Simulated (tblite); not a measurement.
# One shape, several levels: CH5GeO− (SMILES [O-][CH2][GeH3])

We compute a comparison of 3 runs (IPEA1-xTB, GFN2-xTB, GFN1-xTB) of CH5GeO−. 

The calculation is run with tblite 0.8.0.

9 further runs of the same task are left out: 2 for a known fault of the program, 1 that didn't finish, 6 set aside as unsound or not needed.

## (1) The system as given

CH5GeO− has 8 atoms, charge -1, and is taken as a singlet. SMILES: `[O-][CH2][GeH3]`. The Ge3–H8 distance was set to 2.865 Å, away from the relaxed value. At this shape a bond of the SMILES string is far longer than usual.

Bond lengths: O1–C2 1.247 Å, C2–Ge3 2.332 Å, C2–H4 1.115 Å, C2–H5 1.115 Å, Ge3–H6 1.592 Å, Ge3–H7 1.597 Å. Angles: O1–C2–Ge3 117.7°, O1–C2–H4 119.3°, O1–C2–H5 119.3°, Ge3–C2–H4 92.6°, Ge3–C2–H5 92.7°, C2–Ge3–H6 129.7°, C2–Ge3–H7 109.7°, H4–C2–H5 109.3°, H6–Ge3–H7 92.6°.

## (2) Energy and gradient at IPEA1-xTB (run 1)

Input file calc.py:

```python
import json
import numpy as np
from ase import Atom, Atoms
from tblite.ase import TBLite
from ase.units import kJ, mol as mol_
from ase.units import Debye

system = Atoms([
    Atom("O", (-2.514059, 0.764940, -1.563587)),
    Atom("C", (-1.877059, -0.302930, -1.475327)),
    Atom("Ge", (-0.578959, -0.634970, 0.433293)),
    Atom("H", (-1.011079, -0.479700, -2.155727)),
    Atom("H", (-2.432089, -1.258990, -1.327847)),
    Atom("H", (-1.029669, -0.877860, 1.940293)),
    Atom("H", (0.153201, -2.051440, 0.346773)),
    Atom("H", (1.821560, 0.697030, 1.252750)),
])
start = system.get_positions()

system.calc = TBLite(method="IPEA1-xTB", charge=-1, accuracy=0.1, spin_polarization=1.0)
print(f"E: {system.get_potential_energy() / (kJ / mol_):.6f} kJ/mol")
print(f"Dipole: {np.linalg.norm(system.get_dipole_moment()) / Debye:.4f} D")
print("Charges:", np.round(system.get_charges(), 4))
print("Forces (eV/angstrom):")
for a, F in zip(system, system.get_forces()):
    print(f"{a.symbol:<2} {F[0]:11.6f} {F[1]:11.6f} {F[2]:11.6f}")
json.dump(dict(energy=system.get_potential_energy(), forces=system.get_forces().tolist(), dipole=system.get_dipole_moment().tolist(), charges=system.get_charges().tolist(),
               symbols=system.get_chemical_symbols(), start=start.tolist(), final=system.positions.tolist()), open("results.json", "w"))
```

The run is started by

```sh
$ python calc.py
```

What it wrote:

```text
------------------------------------------------------------
  cycle        total energy    energy error   density error
------------------------------------------------------------
      1     -11.83363935659  -1.1920232E+01   2.8990636E-01
      2     -11.95100491249  -1.1736556E-01   2.6314409E-01
      3     -12.24744735484  -2.9644244E-01   1.2101429E-01
      4     -12.26069802906  -1.3250674E-02   2.9847760E-02
      5     -12.26689489857  -6.1968695E-03   1.0401594E-02
      6     -12.26767897256  -7.8407400E-04   2.4677758E-03
      7     -12.26772449844  -4.5525877E-05   1.4493909E-03
      8     -12.26771794816   6.5502861E-06   9.9094925E-04
      9     -12.26772592455  -7.9763961E-06   2.3642366E-04
     10     -12.26772624376  -3.1920397E-07   1.8581642E-05
     11     -12.26772624597  -2.2156001E-09   3.0164306E-06
     12     -12.26772624604  -6.6652461E-11   8.3414323E-07
------------------------------------------------------------

 total:                                   0.011 sec
E: -32208.910827 kJ/mol
Dipole: 3.6168 D
Charges: [-0.3815  0.1142 -0.424   0.0182  0.0403 -0.0644 -0.0672 -0.2356]
Forces (eV/angstrom):
O     0.134171   -0.280879    0.385885
C     0.480852    0.332841   -0.074740
Ge    1.334128   -0.513773    0.897669
H    -0.063176   -0.090148    0.148568
H     0.306012   -0.149384    0.630254
H     0.402439    0.302358   -1.507440
H    -0.762799    1.533854    0.020600
H    -1.831627   -1.134869   -0.500796
```

Wall time 0.31 s (1 thread of Intel Xeon at 2.70GHz, shared host).

## (3) Energy and forces at GFN2-xTB (run 2)

Input file calc.py:

```python
# GFN2-xTB energy and gradient
import json
import numpy as np
from tblite.interface import Calculator

symbols = ["O", "C", "Ge", "H", "H", "H", "H", "H"]
numbers = np.array([8, 6, 32, 1, 1, 1, 1, 1])
positions = np.array([  # bohr
    [-4.750883, 1.445527, -2.954751],
    [-3.547127, -0.572455, -2.787964],
    [-1.094074, -1.199919, 0.818805],
    [-1.910662, -0.906502, -4.073734],
    [-4.595982, -2.379146, -2.509267],
    [-1.945792, -1.658915, 3.666622],
    [0.289508, -3.876660, 0.655306],
    [3.442250, 1.317196, 2.367354],
])

calculator = Calculator("GFN2-xTB", numbers, positions, charge=-1, uhf=0)
calculator.set("verbosity", 0)
calculator.set("accuracy", 0.1)
result = calculator.singlepoint()

print(f"Total energy: {result.get('energy') * 627.5095:.8f} kcal/mol")
eps = np.atleast_2d(result.get("orbital-energies")) * 27.211386
occ = np.atleast_2d(result.get("orbital-occupations"))
filled = occ.sum(axis=0) if eps.shape[0] == 1 else occ[0]
homo = np.nonzero(filled > 0.5)[0].max()
print(f"HOMO {eps[0, homo]:.4f} eV")
if homo + 1 < eps.shape[1]:
    print(f"LUMO {eps[0, homo + 1]:.4f} eV, gap {eps[0, homo + 1] - eps[0, homo]:.4f} eV")
mu = result.get("dipole") * 2.541746
print(f"dipole: {np.linalg.norm(mu):.4f} D, components " + " ".join(f"{c:.4f}" for c in mu))
q = result.get("charges")
g = result.get("gradient")
print("atom     charge      dE/dx        dE/dy        dE/dz   (Eh/bohr)")
for i, s in enumerate(symbols):
    print(f"{s:<2}{i + 1:<3} {q[i]:9.4f} {g[i, 0]:12.7f} {g[i, 1]:12.7f} {g[i, 2]:12.7f}")
print(f"gradient norm {np.linalg.norm(g):.6f} Eh/bohr")
out = {k: np.asarray(result.get(k)).tolist() for k in ("energy", "gradient", "charges", "dipole", "orbital-energies", "orbital-occupations")}
out.update(symbols=symbols, positions=(positions * 0.529177210903).tolist())
json.dump(out, open("results.json", "w"))
```

The run is started by

```sh
$ python calc.py
```

What it wrote:

```text
Total energy: -6770.93425448 kcal/mol
HOMO -4.7712 eV
LUMO -3.5073 eV, gap 1.2638 eV
dipole: 3.5305 D, components -0.4757 -2.9318 -1.9085
atom     charge      dE/dx        dE/dy        dE/dz   (Eh/bohr)
O 1     -0.4927   -0.0033202    0.0084805   -0.0027570
C 2      0.1593    0.0053900   -0.0081501    0.0130830
Ge3      0.2393   -0.0224288   -0.0215874   -0.0020442
H 4     -0.0200   -0.0002478   -0.0011452   -0.0013629
H 5     -0.0256   -0.0015223   -0.0002330   -0.0063767
H 6     -0.1427    0.0035578    0.0042901   -0.0072312
H 7     -0.1677   -0.0004907    0.0083467   -0.0003690
H 8     -0.5499    0.0190620    0.0099985    0.0070580
gradient norm 0.045202 Eh/bohr
```

Run time: 0.16 s. Hardware: 1 thread of Intel Xeon at 2.70GHz, shared host.

## (4) Energy and gradient at GFN1-xTB (run 3)

Input file geom.xyz:

```xyz
8
start geometry
O     -2.514059     0.764940    -1.563587
C     -1.877059    -0.302930    -1.475327
Ge    -0.578959    -0.634970     0.433293
H     -1.011079    -0.479700    -2.155727
H     -2.432089    -1.258990    -1.327847
H     -1.029669    -0.877860     1.940293
H      0.153201    -2.051440     0.346773
H      1.821560     0.697030     1.252750
```

Input file job.py:

```python
import json
import numpy as np
from tblite.interface import Calculator
from tblite.interface import symbols_to_numbers

symbols = list(map(str, np.loadtxt("geom.xyz", skiprows=2, usecols=0, dtype=str, ndmin=1)))
numbers = np.array(symbols_to_numbers(symbols))
positions = np.loadtxt("geom.xyz", skiprows=2, usecols=(1, 2, 3), ndmin=2) / 0.52917721

calculator = Calculator("GFN1-xTB", numbers, positions, charge=-1, uhf=0)
calculator.set("verbosity", 0)
calculator.set("accuracy", 0.1)
calculator.add("spin-polarization", 1.0)
result = calculator.singlepoint()

print(f"total energy: {result.get('energy') * 2625.4996:.8f} kJ/mol")
eps = np.atleast_2d(result.get("orbital-energies")) * 27.211386
occ = np.atleast_2d(result.get("orbital-occupations"))
filled = occ.sum(axis=0) if eps.shape[0] == 1 else occ[0]
homo = np.nonzero(filled > 0.5)[0].max()
print(f"HOMO {eps[0, homo]:.4f} eV")
if homo + 1 < eps.shape[1]:
    print(f"LUMO {eps[0, homo + 1]:.4f} eV, gap {eps[0, homo + 1] - eps[0, homo]:.4f} eV")
mu = result.get("dipole") * 2.541746
print(f"Dipole moment: {np.linalg.norm(mu):.4f} D, components " + " ".join(f"{c:.4f}" for c in mu))
q = result.get("charges")
g = result.get("gradient")
print("atom     charge      dE/dx        dE/dy        dE/dz   (Eh/bohr)")
for i, s in enumerate(symbols):
    print(f"{s:<2}{i + 1:<3} {q[i]:9.4f} {g[i, 0]:12.7f} {g[i, 1]:12.7f} {g[i, 2]:12.7f}")
print(f"gradient norm {np.linalg.norm(g):.6f} Eh/bohr")
out = {k: np.asarray(result.get(k)).tolist() for k in ("energy", "gradient", "charges", "dipole", "orbital-energies", "orbital-occupations")}
out.update(symbols=symbols, positions=(positions * 0.529177210903).tolist())
json.dump(out, open("results.json", "w"))
```

The run is started by

```sh
$ python job.py
```

What it wrote:

```text
total energy: -29620.63648721 kJ/mol
HOMO -5.5744 eV
LUMO -3.9950 eV, gap 1.5794 eV
Dipole moment: 4.1915 D, components 1.6873 -3.7773 -0.6732
atom     charge      dE/dx        dE/dy        dE/dz   (Eh/bohr)
O 1     -0.6273    0.0010515    0.0001444   -0.0031247
C 2      0.3055   -0.0032650   -0.0033740    0.0064002
Ge3     -0.0605   -0.0228436    0.0125664   -0.0236512
H 4     -0.0415    0.0011411    0.0012298   -0.0005193
H 5     -0.0351   -0.0034748    0.0016490   -0.0066755
H 6     -0.1076   -0.0041296   -0.0058067    0.0194466
H 7     -0.1236    0.0091213   -0.0197239    0.0014566
H 8     -0.3099    0.0223991    0.0133149    0.0066672
gradient norm 0.054792 Eh/bohr
```

Wall time 0.33 s (1 thread of Intel Xeon at 2.70GHz, shared host).

## (5) All runs side by side

```tsv
run	level	spin polarization	energy (Eh)	largest force (eV/Å)	wall time
1	IPEA1-xTB	1	-12.267726	2.212	0.31 s
2	GFN2-xTB	–	-10.790170	1.604	0.16 s
3	GFN1-xTB	1	-11.281905	1.810	0.33 s
```

## (6) Summary of results

| quantity | value |
| --- | --- |
| run 3: total energy | -11.28190 Eh |
| run 3: HOMO energy | -5.57 eV |
| run 3: LUMO energy | -3.99 eV |
| run 3: HOMO–LUMO gap | 1.58 eV |
| run 3: largest force on an atom | 1.810 eV/Å |

Force-field and semi-empirical energies have zeros of their own, so their totals don't compare. All runs together took 0.8 s, the longest 0.33 s.
